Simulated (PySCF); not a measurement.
# C4H8OSe: a tour of settings, part 2 of 2

PySCF 2.14.0. Atoms count from 0.

### Step 5. Indirect couplings: WP04/6-31G*

The job: settings as JSON, then the geometry in Å.

```
{"job": {"kind": "j", "xc": "WP04", "basis": "6-31G*"}, "charge": 0, "multiplicity": 1}
C     -0.331707    -1.381271    -0.058908
C     -0.519593    -0.169581     0.437662
C     -1.875493     0.399657     0.773783
O     -2.199234     1.540317     0.021160
Se     0.909836     1.064648     0.813489
C      2.448060     0.082166     0.142729
H     -1.168835    -2.030316    -0.253459
H      0.640730    -1.779661    -0.289539
H     -2.648664    -0.337602     0.545365
H     -1.912148     0.625332     1.852842
H     -1.537639     2.223935     0.190338
H      2.312992    -0.118843    -0.917344
H      2.566308    -0.839830     0.706595
H      3.314710     0.720577     0.293145
```

Method: WP04/6-31G* indirect spin-spin coupling, non-relativistic, gas phase.

What it wrote:

```text
coarse grid: 53008 points
cycle   1  E = -2651.2009865432  dE = -3.045e-01  |g| = 9.693e-01  |ddm| = 3.657e+00
cycle   2  E = -2650.9765403506  dE =  2.244e-01  |g| = 1.423e+00  |ddm| = 2.061e+00
cycle   3  E = -2651.3835274975  dE = -4.070e-01  |g| = 1.866e-01  |ddm| = 1.411e+00
cycle   4  E = -2651.3902169489  dE = -6.689e-03  |g| = 5.676e-02  |ddm| = 2.302e-01
cycle   5  E = -2651.3905854379  dE = -3.685e-04  |g| = 4.260e-02  |ddm| = 8.687e-02
cycle   6  E = -2651.3910388316  dE = -4.534e-04  |g| = 5.246e-03  |ddm| = 3.865e-02
cycle   7  E = -2651.3910454005  dE = -6.569e-06  |g| = 2.662e-03  |ddm| = 9.473e-03
final grid: 112096 points
cycle   8  E = -2651.3910642106  dE =  3.814e-06  |g| = 4.574e-03  |ddm| = 8.712e-03
cycle   9  E = -2651.3910508415  dE =  1.337e-05  |g| = 8.299e-03  |ddm| = 1.471e-02
cycle  10  E = -2651.3910698249  dE = -1.898e-05  |g| = 8.765e-04  |ddm| = 9.314e-03
cycle  11  E = -2651.3910700226  dE = -1.977e-07  |g| = 5.414e-05  |ddm| = 8.132e-04
cycle  12  E = -2651.3910700233  dE = -6.694e-10  |g| = 1.179e-05  |ddm| = 6.308e-05
converged SCF energy = -2651.3910700233

Indirect spin-spin couplings (Hz)
  i      j    bonds     total        FC       PSO       DSO        SD
  0 C    1 C    1     88.709    96.607    -8.179     0.281         -
  0 C    2 C    2      0.235     0.342    -0.116     0.008         -
  0 C    3 O    3     -0.857    -0.936     0.051     0.027         -
  0 C    5 C    3      2.615     2.667    -0.093     0.041         -
  0 C    6 H    1    179.369   178.258     0.291     0.820         -
  0 C    7 H    1    179.301   178.127     0.274     0.899         -
  0 C    8 H    3      3.650     3.738    -0.233     0.145         -
  0 C    9 H    3      6.899     7.012     0.172    -0.285         -
  0 C   10 H    4     -0.431    -0.295     0.193    -0.329         -
  0 C   11 H    4      0.603     0.518    -0.161     0.246         -
  0 C   12 H    4      0.624     0.547    -0.170     0.247         -
  1 C    2 C    1     57.572    58.422    -1.208     0.358         -
  1 C    3 O    2     -0.181    -0.820     0.674    -0.035         -
  1 C    5 C    2     -1.773    -1.652    -0.101    -0.021         -
  1 C    6 H    2     -2.001    -0.506    -1.304    -0.192         -
  1 C    7 H    2     -8.649    -7.203    -1.294    -0.151         -
  1 C    8 H    2     -0.089    -0.151    -0.120     0.182         -
  1 C    9 H    2     -4.788    -4.931    -0.139     0.282         -
  1 C   10 H    3      1.412     1.290    -0.163     0.286         -
  1 C   11 H    3      1.007     1.072    -0.165     0.100         -
  1 C   12 H    3      0.417     0.524    -0.175     0.069         -
  1 C   13 H    3      6.106     6.600     0.104    -0.598         -
  2 C    3 O    1     12.226    13.000    -0.641    -0.133         -
  2 C    5 C    3      1.226     1.314     0.022    -0.110         -
  2 C    6 H    3      5.683     5.632    -0.101     0.153         -
  2 C    7 H    3      9.321     9.473     0.225    -0.377         -
  2 C    8 H    1    174.360   173.348    -0.100     1.112         -
  2 C    9 H    1    167.629   166.438     0.029     1.162         -
  2 C   10 H    2     -2.253    -2.368     0.466    -0.350         -
  2 C   11 H    4     -0.358    -0.212     0.110    -0.256         -
  2 C   12 H    4     -0.444    -0.276     0.103    -0.270         -
  3 O    6 H    4      0.400     0.328    -0.002     0.074         -
  3 O    7 H    4      0.306     0.196    -0.062     0.172         -
  3 O    8 H    2    -11.864   -11.264    -0.657     0.057         -
  3 O    9 H    2     -3.138    -2.857    -0.390     0.109         -
  3 O   10 H    1    -65.095   -54.480   -10.046    -0.569         -
  5 C    6 H    4      0.678     0.779     0.141    -0.242         -
  5 C    7 H    4      0.732     0.378    -0.184     0.538         -
  5 C    8 H    4      0.448     0.653     0.151    -0.356         -
  5 C    9 H    4     -0.401    -0.077     0.139    -0.463         -
  5 C   10 H    5     -0.494    -0.125     0.043    -0.412         -
  5 C   11 H    1    162.680   161.125     0.527     1.029         -
  5 C   12 H    1    162.997   161.431     0.538     1.027         -
  5 C   13 H    1    159.927   158.315     0.603     1.009         -
  6 H    7 H    2     -5.543    -4.580     1.975    -2.938         -
  6 H    9 H    4     -2.192    -1.865     0.538    -0.865         -
  6 H   10 H    5     -0.457     0.107     0.888    -1.452         -
  6 H   11 H    5     -0.485    -0.263     0.397    -0.619         -
  6 H   12 H    5     -0.507    -0.270     0.420    -0.656         -
  6 H   13 H    5     -0.735     0.044     0.768    -1.547         -
  7 H    8 H    4     -0.800    -0.228     0.818    -1.389         -
  7 H    9 H    4     -1.520    -0.871     0.895    -1.544         -
  7 H   10 H    5     -0.632     0.044     0.666    -1.342         -
  7 H   11 H    5      0.742    -0.536    -1.222     2.500         -
  7 H   12 H    5      0.823    -0.608    -1.360     2.791         -
  7 H   13 H    5     -0.499    -0.194     0.511    -0.816         -
  8 H    9 H    2    -16.983   -16.313     1.016    -1.686         -
  8 H   10 H    3     14.025    15.415     2.814    -4.204         -
  8 H   11 H    5     -0.573    -0.115     0.457    -0.915         -
  8 H   12 H    5     -0.439     0.044     0.465    -0.948         -
  9 H   10 H    3      1.029     1.023     0.339    -0.334         -
  9 H   11 H    5     -0.941    -0.015     0.599    -1.525         -
  9 H   12 H    5     -0.613     0.017     0.300    -0.930         -
  9 H   13 H    5     -1.070     0.045     0.547    -1.662         -
 10 H   11 H    6     -0.554     0.023     0.045    -0.621         -
 10 H   12 H    6     -1.252    -0.144     0.434    -1.542         -
 10 H   13 H    6     -0.925     0.053     0.209    -1.187         -
 11 H   12 H    2    -12.954   -12.490     1.468    -1.932         -
 11 H   13 H    2    -17.199   -16.744     1.459    -1.913         -
 12 H   13 H    2    -17.045   -16.600     1.460    -1.905         -
```

It took 24 s on 1 thread of Arm Neoverse N1, shared host; peak memory 0.85 GiB.

This basis has no tight s functions, so the Fermi-contact terms are rough.

Beyond four bonds or across contacts, the largest of 1 Hz or more: H10–H12 -1.3 Hz, H9–H13 -1.1 Hz.

A choice of the couplings up to four bonds, sorted by the number of bonds, with means over like pairs; isotopes 13C, 1H, 17O:

| pair | bonds | J (Hz) | Fermi contact (Hz) | dihedral (°) |
| --- | --- | --- | --- | --- |
| C0–H6 | 1 | 179.4 | 178.3 | – |
| C0–H7 | 1 | 179.3 | 178.1 | – |
| C2–H8 | 1 | 171.0 | 169.9 | – |
| C5–H11 | 1 | 161.9 | 160.3 | – |
| C0–C1 | 1 | 88.7 | 96.6 | – |
| O3–H10 | 1 | -65.1 | -54.5 | – |
| C1–C2 | 1 | 57.6 | 58.4 | – |
| C2–O3 | 1 | 12.2 | 13.0 | – |
| H8–H9 | 2 | -17.0 | -16.3 | – |
| H11–H12 | 2 | -15.7 | -15.3 | – |
| C1–H7 | 2 | -8.6 | -7.2 | – |
| O3–H8 | 2 | -7.5 | -7.1 | – |
| H6–H7 | 2 | -5.5 | -4.6 | – |
| C1–H8 | 2 | -2.4 | -2.5 | – |
| C2–H10 | 2 | -2.3 | -2.4 | – |
| C1–H6 | 2 | -2.0 | -0.5 | – |
| C1–C5 | 2 | -1.8 | -1.7 | – |
| C2–H7 | 3 | 9.3 | 9.5 | -180 |
| H8–H10 | 3 | 7.5 | 8.2 | – |
| C2–H6 | 3 | 5.7 | 5.6 | 0 |
| C0–H8 | 3 | 5.3 | 5.4 | – |
| C0–C5 | 3 | 2.6 | 2.7 | 4 |
| C1–H11 | 3 | 2.5 | 2.7 | – |
| C1–H10 | 3 | 1.4 | 1.3 | -60 |
| C2–C5 | 3 | 1.2 | 1.3 | -176 |
| H7–H8 | 4 | -1.2 | -0.5 | – |
| H6–H9 | 4 | -1.1 | -0.9 | – |

Means hide unlike values in this fixed geometry: O3–H8 from -11.9 to -3.1 Hz; C1–H8 from -4.8 to -0.1 Hz; H8–H10 from 1.0 to 14.0 Hz. They hold only if the pairs exchange fast.

The spin-dipole term was not solved, so all couplings lack that part.

The response was solved for the nuclei of C, H alone, so couplings that need other nuclei can be missing.

Quadrupole couplings from the field gradients of the same density:

| atom | isotope | eQq/h (MHz) | η |
| --- | --- | --- | --- |
| O3 | 17O | 12.0 | 0.83 |

Joined with the shifts from before (wB97X/aug-cc-pVDZ, unscaled), the couplings predict the line list below for 400 MHz.

1H NMR δ 5.70 (dt, J = 5.5, 1.1 Hz, 1H), 4.98 (dt, J = 5.5, 1.2 Hz, 1H), 4.55 (t, J = 1.1 Hz, 2H), 2.12 (s, 3H), 1.04 (br s, 1H). The letters are first-order; like nuclei with unlike couplings give more lines.

### Step 6. Ultraviolet spectrum: revPBE/ANO-RCC-VDZP

Same as in step 5 but for these lines:

```diff
@@ -1,2 +1,2 @@
-{"job": {"kind": "j", "xc": "WP04", "basis": "6-31G*"}, "charge": 0, "multiplicity": 1}
+{"job": {"kind": "uv", "xc": "revPBE", "basis": "ANO-RCC-VDZP", "nstates": 3, "ntriplets": 0, "tda": false}, "charge": 0, "multiplicity": 1}
 C     -0.331707    -1.381271    -0.058908
```

Method: TDDFT revPBE/ANO-RCC-VDZP, vertical, gas phase, core orbitals frozen in the response.

What it wrote:

```text
coarse grid: 53008 points
cycle   1  E = -2615.1330048936  dE =  5.113e-01  |g| = 8.098e-01  |ddm| = 5.199e+00
cycle   2  E = -2614.7317950673  dE =  4.012e-01  |g| = 1.551e+00  |ddm| = 2.409e+00
cycle   3  E = -2615.2689835608  dE = -5.372e-01  |g| = 1.739e-01  |ddm| = 1.790e+00
cycle   4  E = -2615.2743512906  dE = -5.368e-03  |g| = 9.902e-02  |ddm| = 2.921e-01
cycle   5  E = -2615.2765476464  dE = -2.196e-03  |g| = 4.013e-02  |ddm| = 1.409e-01
cycle   6  E = -2615.2769347150  dE = -3.871e-04  |g| = 1.151e-02  |ddm| = 4.916e-02
cycle   7  E = -2615.2769682885  dE = -3.357e-05  |g| = 4.722e-03  |ddm| = 2.126e-02
cycle   8  E = -2615.2769748201  dE = -6.532e-06  |g| = 7.005e-04  |ddm| = 7.193e-03
final grid: 112096 points
cycle   9  E = -2615.2771982308  dE =  2.433e-07  |g| = 1.225e-03  |ddm| = 2.925e-03
cycle  10  E = -2615.2771969680  dE =  1.263e-06  |g| = 2.382e-03  |ddm| = 4.778e-03
cycle  11  E = -2615.2771986421  dE = -1.674e-06  |g| = 3.005e-04  |ddm| = 3.408e-03
cycle  12  E = -2615.2771986665  dE = -2.445e-08  |g| = 7.722e-05  |ddm| = 4.005e-04
cycle  13  E = -2615.2771986681  dE = -1.600e-09  |g| = 1.009e-05  |ddm| = 9.535e-05
cycle  14  E = -2615.2771986682  dE = -2.865e-11  |g| = 3.062e-06  |ddm| = 1.452e-05
converged SCF energy = -2615.2771986682

Static polarisability (au): isotropic 75.535, principal 50.981 84.360 91.264

Singlet excitations
state   eV       nm        f      main configurations
  1   4.3484    285.1   0.00126   H->L 0.92
  2   4.8639    254.9   0.03575   H->L+1 0.54, H->L+2 0.36
  3   5.1738    239.6   0.06045   H->L+2 0.57, H->L+1 0.29
```

Wall time 1.7 min (1 thread of Arm Neoverse N1, shared host); peak memory 0.66 GiB.

The orbitals next to the gap, with their largest atomic shares:

| orbital | eV | atoms |
| --- | --- | --- |
| HOMO−3 | -7.59 | Se4 49 %, C1 17 %, C0 9 % |
| HOMO−2 | -7.01 | C1 27 %, C0 22 %, Se4 16 % |
| HOMO−1 | -6.24 | O3 67 %, C2 11 %, C1 7 % |
| HOMO | -5.12 | Se4 62 %, C0 18 %, C1 8 % |
| LUMO | -0.91 | Se4 30 %, C5 17 %, H10 8 % |
| LUMO+1 | -0.73 | C1 30 %, C0 28 %, Se4 12 % |
| LUMO+2 | -0.13 | Se4 14 %, H10 12 %, H8 9 % |

With each of the 3 states as a Gaussian band of 0.4 eV half-width at 1/e, the curve within the window shown has maxima at 245 nm (ε 3,400) L/(mol cm). Beyond the last state computed it falls off for lack of states. The curve at chosen wavelengths:

```csv
nm,ε (L/mol/cm)
227,1536
231,2158
235,2732
239,3158
244,3395
248,3339
252,3102
256,2741
260,2316
264,1880
269,1377
273,1036
277,758
281,542
285,381
289,265
294,167
298,116
302,80
306,56
310,40
314,28
319,18
323,13
327,9
331,6
```

Further results of this job:

| property | computed |
| --- | --- |
| dipole moment (D) | 2.20 |
| polarisability (Å³) | 11.19 |
| HOMO–LUMO gap (eV) | 4.21 |
| −ε(HOMO) (eV) | 5.12 |

### Step 7. Side by side: NMR shifts

Shifts (ppm) of some atoms, chosen among heavy atoms and hydrogens apart, means over like atoms, with basis size and wall time:

| run | C1 | C0 | C2 | C5 | H7 | H11 | H10 | functions | time |
| --- | --- | --- | --- | --- | --- | --- | --- | --- | --- |
| wB97X/aug-cc-pVDZ | 159.2 | 108.0 | 67.3 | 13.8 | 4.98 | 2.12 | 1.04 | 223 | 52 s |
| B97-D/pcSseg-1 in tetrahydrofuran | 161.9 | 107.5 | 74.4 | 17.3 | 4.83 | 2.37 | 1.22 | 166 | 34 s |

### Step 8. Results

The summary covers parts 1 to 2.

```
                                                                  quantity                                            value
                                13C shifts against TMS (wB97X/aug-cc-pVDZ)                     159.2, 108.0, 67.3, 13.8 ppm
1H shifts against TMS (wB97X/aug-cc-pVDZ, means over atoms taken as alike)                 5.70, 4.98, 4.55, 2.12, 1.04 ppm
                                17O shifts against H2O (wB97X/aug-cc-pVDZ)                                         42.7 ppm
                                      shieldings of Se (wB97X/aug-cc-pVDZ)                                   Se4 1762.9 ppm
                               largest coupling of the table (WP04/6-31G*)                          1J(C,H) C0–H6, 179.4 Hz
                                      lowest singlet (revPBE/ANO-RCC-VDZP)                      4.35 eV (285 nm), f = 0.001
                                  brightest single state of those computed                      state 3, 5.17 eV, f = 0.060
                                                  range of the shift of C2                                 67.3 to 74.4 ppm
                                             property runs in this session  5, of which 0 failed and 1 gave unsound results
```

Single values in the summary come from the first sound run of each kind (wB97X/aug-cc-pVDZ; WP04/6-31G*; revPBE/ANO-RCC-VDZP), which need not be the best level. In the run at WP04/6-31G*, the largest coupling of the table is C0–H6, 179.4 Hz, of which the Fermi-contact term gives 178.3 Hz. Couplings across rotatable bonds belong to this one conformer; where others are populated, the observed values are averages. The first singlet state (HOMO→LUMO 0.92) lies at 4.35 eV and is weak; of the 3 states computed, the strongest absorption comes from state 3 at 5.17 eV (the last computed, so partners may be missing). At revPBE/ANO-RCC-VDZP, states above −ε(HOMO) (5.12 eV) lie where TDDFT describes them poorly and they hang on the basis; the brightest is among them. Each shift counts from a reference computed in the same medium, and that reference moves with the solvent too, so shifts and shieldings show the solvent's effect differently. Spin-orbit coupling is left out, which matters for shieldings and couplings at and beside the heavy atoms. Couplings from bases without tight functions are rough.
